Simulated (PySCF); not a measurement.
# C7H10O: runs on many settings

Which settings matter for C7H10O (`O=C[C@@H]1C[C@@H]2C[C@@H]2C1`), and how do bad ones show?

Programs: PySCF 2.14.0, with density-fitted response routines of our own. Each step states its level of theory. These are calculated values for one molecule in the gas phase, unless marked as measured. Atoms count from 0, in the outputs and in this text.

## Step 1: The starting structure

18 atoms, charge 0, multiplicity 1; geometry from: GFN2-xTB.

Bonds of the start (Å): O0–C1 1.20, C1–C2 1.51, C2–C3 1.54, C3–C4 1.51, C4–C5 1.50, C5–C6 1.50, C6–C7 1.51, C7–C2 1.54, C6–C4 1.50, C1–H8 1.11, C2–H9 1.10, C3–H10 1.09, C3–H11 1.09, C4–H12 1.08, C5–H13 1.08, C5–H14 1.08, C6–H15 1.08, C7–H16 1.09, C7–H17 1.09.

## Step 2: NMR shieldings: PBE0/pcSseg-1

What the job is given:

```
{"job": {"kind": "nmr", "xc": "PBE0", "basis": "pcSseg-1"}, "charge": 0, "multiplicity": 1}
O      1.801305     1.403371     1.554640
C      1.692598     0.348724     0.995008
C      1.097283     0.136935    -0.373204
C      0.037611     1.201145    -0.704935
C     -1.284526     0.536499    -0.389914
C     -1.396339    -0.138229     0.944328
C     -1.063064    -0.942135    -0.276493
C      0.403617    -1.228124    -0.515070
H      2.081768    -0.582074     1.458739
H      1.951436     0.207217    -1.056063
H      0.074884     1.472621    -1.760976
H      0.206182     2.099692    -0.109483
H     -2.170559     0.951648    -0.846946
H     -2.382010    -0.251785     1.369664
H     -0.626492     0.034609     1.681116
H     -1.776942    -1.661932    -0.649332
H      0.804664    -1.958457     0.190663
H      0.539825    -1.623407    -1.523398
```

With the program's defaults for keys left out, this is: GIAO PBE0/pcSseg-1 NMR shielding, non-relativistic, gas phase.

Started as:

```console
OMP_NUM_THREADS=1 python probes_run.py task.json out
```

One launch serves the whole session: the jobs run in the order shown.

Standard output:

```text
coarse grid: 14888 points
cycle   1  E = -347.3142120818  dE =  1.389e+00  |g| = 7.809e-01  |ddm| = 3.797e+00
cycle   2  E = -346.9549034268  dE =  3.593e-01  |g| = 1.571e+00  |ddm| = 2.176e+00
cycle   3  E = -347.4373244956  dE = -4.824e-01  |g| = 1.595e-01  |ddm| = 1.667e+00
cycle   4  E = -347.4424198978  dE = -5.095e-03  |g| = 7.351e-02  |ddm| = 2.208e-01
cycle   5  E = -347.4436217743  dE = -1.202e-03  |g| = 1.112e-02  |ddm| = 8.425e-02
cycle   6  E = -347.4436452863  dE = -2.351e-05  |g| = 3.744e-03  |ddm| = 1.249e-02
cycle   7  E = -347.4436481443  dE = -2.858e-06  |g| = 1.066e-03  |ddm| = 4.041e-03
final grid: 143384 points
cycle   8  E = -347.5029663862  dE = -3.910e-05  |g| = 1.288e-02  |ddm| = 4.364e-02
cycle   9  E = -347.5028852498  dE =  8.114e-05  |g| = 2.424e-02  |ddm| = 3.046e-02
cycle  10  E = -347.5030001384  dE = -1.149e-04  |g| = 2.514e-03  |ddm| = 2.049e-02
cycle  11  E = -347.5030014815  dE = -1.343e-06  |g| = 2.548e-04  |ddm| = 2.250e-03
cycle  12  E = -347.5030014942  dE = -1.274e-08  |g| = 9.718e-05  |ddm| = 4.518e-04
cycle  13  E = -347.5030014961  dE = -1.885e-09  |g| = 2.861e-05  |ddm| = 9.979e-05
cycle  14  E = -347.5030014963  dE = -1.844e-10  |g| = 6.389e-06  |ddm| = 3.240e-05
converged SCF energy = -347.5030014963

GIAO shielding tensors (ppm)
atom      isotropic    diamagn.    paramagn.     s11        s22        s33       span
  0 O     -353.179     398.677    -751.855   -975.822   -441.004    357.290   1333.112
  1 C      -26.149     247.932    -274.080   -122.817    -34.179     78.551    201.368
  2 C      134.329     252.756    -118.427    112.138    128.930    161.918     49.780
  3 C      155.214     244.408     -89.193    125.495    161.351    178.797     53.301
  4 C      168.339     251.174     -82.835    127.256    163.296    214.464     87.209
  5 C      178.797     252.454     -73.658    156.691    172.257    207.441     50.750
  6 C      167.497     251.501     -84.004    129.474    158.010    215.006     85.532
  7 C      153.809     245.625     -91.816    129.422    161.988    170.017     40.594
  8 H       21.862      28.108      -6.246     18.485     20.398     26.704      8.218
  9 H       29.360      30.727      -1.367     24.774     27.196     36.109     11.335
 10 H       29.819      30.248      -0.429     24.716     26.830     37.912     13.197
 11 H       28.797      29.927      -1.129     24.670     25.645     36.077     11.408
 12 H       30.534      31.615      -1.081     23.491     26.906     41.205     17.714
 13 H       31.385      30.613       0.772     25.361     26.410     42.385     17.025
 14 H       32.303      31.387       0.917     25.059     32.704     39.147     14.089
 15 H       30.557      31.681      -1.124     23.456     27.070     41.144     17.687
 16 H       29.516      30.255      -0.739     24.701     27.140     36.708     12.007
 17 H       29.498      30.416      -0.918     24.561     26.583     37.348     12.788
```

Run time: 54 s. Hardware: 1 thread of Arm Neoverse N1, shared host; peak memory 0.84 GiB.

Shifts follow as δ = σ(reference) − σ, with reference shieldings (ppm) from runs at the same level and on the same kind of geometry: ¹H TMS 31.72, ¹³C TMS 186.9, ¹⁷O H2O 336.1. The references are single molecules in the gas phase, so shifts against H2O, NH3, PH3, H3PO4 or CFCl3 are not on the usual liquid scales and can be off by tens of ppm. Atoms listed in one row are averaged.

```
   atoms                               environment  σ (ppm)  δ (ppm)  δ scaled to CDCl3
      C1                  aldehyde carbonyl carbon    -26.1    213.1              206.0
      C2                    sp3 CH α to a carbonyl    134.3     52.6               49.4
  C3, C7                         sp3 CH2 in a ring    154.5     32.4               29.7
  C4, C6                three-membered-ring carbon    167.9     19.0               16.6
      C5                three-membered-ring carbon    178.8      8.1                6.0
      H8   hydrogen on an aldehyde carbonyl carbon    21.86     9.85               9.40
H11, H16          hydrogen on an sp3 CH2 in a ring    29.16     2.56               2.52
      H9     hydrogen on an sp3 CH α to a carbonyl    29.36     2.36               2.33
H10, H17          hydrogen on an sp3 CH2 in a ring    29.66     2.06               2.05
H12, H15  hydrogen on a three-membered-ring carbon    30.55     1.17               1.21
     H13  hydrogen on a three-membered-ring carbon    31.39     0.33               0.42
     H14  hydrogen on a three-membered-ring carbon    32.30    -0.59              -0.45
      O0                           aldehyde oxygen   -353.2    689.3                  –
```

The scaled column applies a straight-line fit of computed shieldings to shifts measured in CDCl3 (root-mean-square error 0.16 ppm for H, 1.9 ppm for C).

Charges from the same density, by scheme (e):

```csv
atoms,Mulliken,IAO,Hirshfeld,ESP fit
O0,-0.35,-0.39,-0.21,-0.42
C1,0.30,0.26,0.14,0.35
C2,-0.44,-0.18,-0.03,0.05
"C3, C7",-0.05,-0.26,-0.07,-0.32
"C4, C6",-0.25,-0.14,-0.04,0.02
C5,-0.14,-0.30,-0.10,-0.42
```

Mayer bond orders: O0–C1 2.01, C1–C2 0.93, C2–C3 0.98, C3–C4 1.01, C4–C5 0.94, C5–C6 0.94, C6–C7 1.01, C7–C2 0.98, C6–C4 0.92.

Ring of atoms C2, C3, C4, C6, C7: NICS(0) -10.6, NICS(1) -6.2, NICS(1)zz -5.1 ppm (means of both faces; NICS(1) differs between them: -9.5 and -3.0).

Ring of atoms C4, C5, C6: NICS(0) -46.3, NICS(1) -10.3, NICS(1)zz -25.6 ppm (means of both faces; NICS(1) differs between them: -11.3 and -9.2).

In rings of three or four atoms NICS is ruled by the nearby σ bonds, so it says little on aromaticity.

The fields below are evaluated on a grid from the run's orbitals.

Frontier orbitals at PBE0/pcSseg-1, with the share of their density that lies nearest to each atom:

```
orbital  energy (eV)                                  lies on
   HOMO        -7.38                O0 59 %; H8 14 %; C2 11 %
   LUMO        -0.67  C1 40 %; O0 30 %; H8, H9 about 9 % each
```

ELF in a plane through or near 7 of the atoms.

Values, 10 rows by 14 columns:
```
0.00 0.00 0.00 0.00 0.00 0.00 0.00 0.00 0.00 0.00 0.00 0.00 0.00 0.00
0.00 0.00 0.00 0.00 0.00 0.00 0.02 0.01 0.00 0.00 0.00 0.00 0.00 0.00
0.00 0.00 0.00 0.00 0.01 0.71 0.98 0.65 0.02 0.02 0.08 0.00 0.00 0.00
0.00 0.00 0.00 0.02 0.01 0.56 0.99 0.74 0.37 0.87 0.99 0.83 0.00 0.00
0.00 0.00 0.02 0.05 0.17 0.44 0.86 0.69 0.28 0.32 0.86 0.33 0.00 0.00
0.00 0.00 0.02 0.08 0.56 0.24 0.65 0.22 0.65 0.72 0.25 0.03 0.00 0.00
0.00 0.00 0.00 0.01 0.06 0.29 0.55 0.30 0.79 0.90 1.00 0.89 0.01 0.00
0.00 0.00 0.00 0.00 0.03 0.60 0.94 0.65 0.09 0.49 0.96 0.53 0.00 0.00
0.00 0.00 0.00 0.00 0.00 0.08 0.33 0.08 0.01 0.00 0.00 0.00 0.00 0.00
0.00 0.00 0.00 0.00 0.00 0.00 0.00 0.00 0.00 0.00 0.00 0.00 0.00 0.00
```
The map spans 9.6 Å across and 9.3 Å up, centred on the molecule. Atoms in the plane (x, y in Å): C2 (-1.0, -0.1), C4 (1.2, 0.7), C6 (1.2, -0.8), C7 (-0.1, -1.3), H11 (-0.5, 2.0), H12 (2.1, 1.3), H15 (2.1, -1.3).

On the surface of density 0.002 e/bohr³ the electrostatic potential runs from -1.61 V near O0 to 0.97 V near H9.

## Step 3: Ultraviolet spectrum: PBE0/def2-SVPD

Same as in step 2 but for these lines:

```diff
@@ -1,2 +1,2 @@
-{"job": {"kind": "nmr", "xc": "PBE0", "basis": "pcSseg-1"}, "charge": 0, "multiplicity": 1}
+{"job": {"kind": "uv", "xc": "PBE0", "basis": "def2-SVPD", "nstates": 6, "ntriplets": 2}, "charge": 0, "multiplicity": 1}
 O      1.801305     1.403371     1.554640
```

Level: TDDFT PBE0/def2-SVPD, vertical, gas phase, core orbitals frozen in the response.

Standard output:

```text
coarse grid: 14888 points
cycle   1  E = -347.1332162801  dE =  1.311e+00  |g| = 7.501e-01  |ddm| = 8.578e+00
cycle   2  E = -346.7698274925  dE =  3.634e-01  |g| = 1.549e+00  |ddm| = 3.343e+00
cycle   3  E = -347.2522271482  dE = -4.824e-01  |g| = 1.508e-01  |ddm| = 2.456e+00
cycle   4  E = -347.2568346582  dE = -4.608e-03  |g| = 7.160e-02  |ddm| = 4.641e-01
cycle   5  E = -347.2580162941  dE = -1.182e-03  |g| = 1.041e-02  |ddm| = 2.481e-01
cycle   6  E = -347.2580382927  dE = -2.200e-05  |g| = 3.467e-03  |ddm| = 4.430e-02
cycle   7  E = -347.2580408287  dE = -2.536e-06  |g| = 1.012e-03  |ddm| = 8.234e-03
final grid: 143384 points
cycle   8  E = -347.3160596622  dE = -4.888e-05  |g| = 1.205e-02  |ddm| = 2.806e-01
cycle   9  E = -347.3159866561  dE =  7.301e-05  |g| = 2.254e-02  |ddm| = 5.965e-02
cycle  10  E = -347.3160903944  dE = -1.037e-04  |g| = 2.436e-03  |ddm| = 3.806e-02
cycle  11  E = -347.3160916942  dE = -1.300e-06  |g| = 2.730e-04  |ddm| = 4.553e-03
cycle  12  E = -347.3160917102  dE = -1.596e-08  |g| = 9.718e-05  |ddm| = 1.674e-03
cycle  13  E = -347.3160917122  dE = -1.989e-09  |g| = 2.966e-05  |ddm| = 3.379e-04
cycle  14  E = -347.3160917124  dE = -2.035e-10  |g| = 6.711e-06  |ddm| = 1.002e-04
converged SCF energy = -347.3160917124

Static polarisability (au): isotropic 77.071, principal 72.842 77.389 80.981

Singlet excitations
state   eV       nm        f      main configurations
  1   4.3018    288.2   0.00004   H->L 0.97
  2   6.0244    205.8   0.00095   H-1->L 0.98
  3   6.2773    197.5   0.00074   H-2->L 1.00
  4   7.1155    174.2   0.00889   H->L+1 0.88
  5   7.4907    165.5   0.02023   H-1->L+1 0.67, H->L+2 0.19
  6   7.5431    164.4   0.03203   H-3->L 0.65, H-1->L+1 0.17

Triplet excitations (Tamm-Dancoff, eV): 3.6819 5.8695
```

It took 88 s on 1 thread of Arm Neoverse N1, shared host; peak memory 0.95 GiB.

The orbitals next to the gap, with their largest atomic shares:

| orbital | eV | atoms |
| --- | --- | --- |
| HOMO−3 | -9.42 | O0 14 %, C2 13 %, C5 11 % |
| HOMO−2 | -8.23 | C5 36 %, C6 18 %, C4 16 % |
| HOMO−1 | -7.99 | C4 27 %, C6 25 %, C5 11 % |
| HOMO | -7.45 | O0 55 %, C1 15 %, C2 11 % |
| LUMO | -0.83 | C1 40 %, O0 32 %, C2 8 % |
| LUMO+1 | 0.69 | C7 10 %, H17 10 %, H9 9 % |
| LUMO+2 | 1.27 | H8 18 %, C1 15 %, H16 11 % |

With each of the 6 states as a Gaussian band of 0.4 eV half-width at 1/e, the curve within the window shown has maxima at 201 nm (ε 63), 165 nm (ε 2,200) L/(mol cm). Beyond the last state computed it falls off for lack of states. The curve at chosen wavelengths:

(nm, ε (L/mol/cm)): (158, 1129), (165, 2241), (172, 1469), (179, 515), (186, 136), (193, 60), (200, 63), (207, 56), (214, 34), (221, 15), (228, 5), (235, 1), (242, 0), (250, 0), (257, 0), (264, 1), (271, 1), (278, 1), (285, 2), (292, 2), (299, 1), (306, 1), (313, 1), (320, 1), (327, 0), (334, 0)

Leading natural transition orbitals of singlet state 6: the hole lies on H9 11 %; C2, C3, C4 about 10 % each; O0 9 %; the particle on C1 39 %; O0 28 %; H8, H9 about 10 % each.

Leading natural transition orbitals of singlet state 1: the hole lies on O0 65 %; H8 14 %; C2 10 %; the particle on C1 43 %; O0 31 %; H8 10 %.

Ground-state properties from the same run:

```csv
property,computed
dipole moment (D),2.90
polarisability (Å³),11.42
HOMO–LUMO gap (eV),6.61
−ε(HOMO) (eV),7.45
```

## Step 4: NMR shieldings: CAM-B3LYP/pcX-1

Same as in step 3 but for these lines:

```diff
@@ -1,2 +1,2 @@
-{"job": {"kind": "uv", "xc": "PBE0", "basis": "def2-SVPD", "nstates": 6, "ntriplets": 2}, "charge": 0, "multiplicity": 1}
+{"job": {"kind": "nmr", "xc": "CAM-B3LYP", "basis": "pcX-1", "pop": true, "scf": {"guess": "1e", "max_cycle": 56}}, "charge": 0, "multiplicity": 1}
 O      1.801305     1.403371     1.554640
```

Level: CAM-B3LYP/pcX-1.

Standard output:

```text
KeyError: 'Element h (Z=1) not found in basis pcX-1 version 1'
```

Wall time 0.03 s (1 thread of Arm Neoverse N1, shared host).

**What went wrong.** The basis pcX-1 has no functions for an element of the molecule, so the input was refused before any integral. Cure: choose a basis that covers all elements.

[end of part 1 of 2]
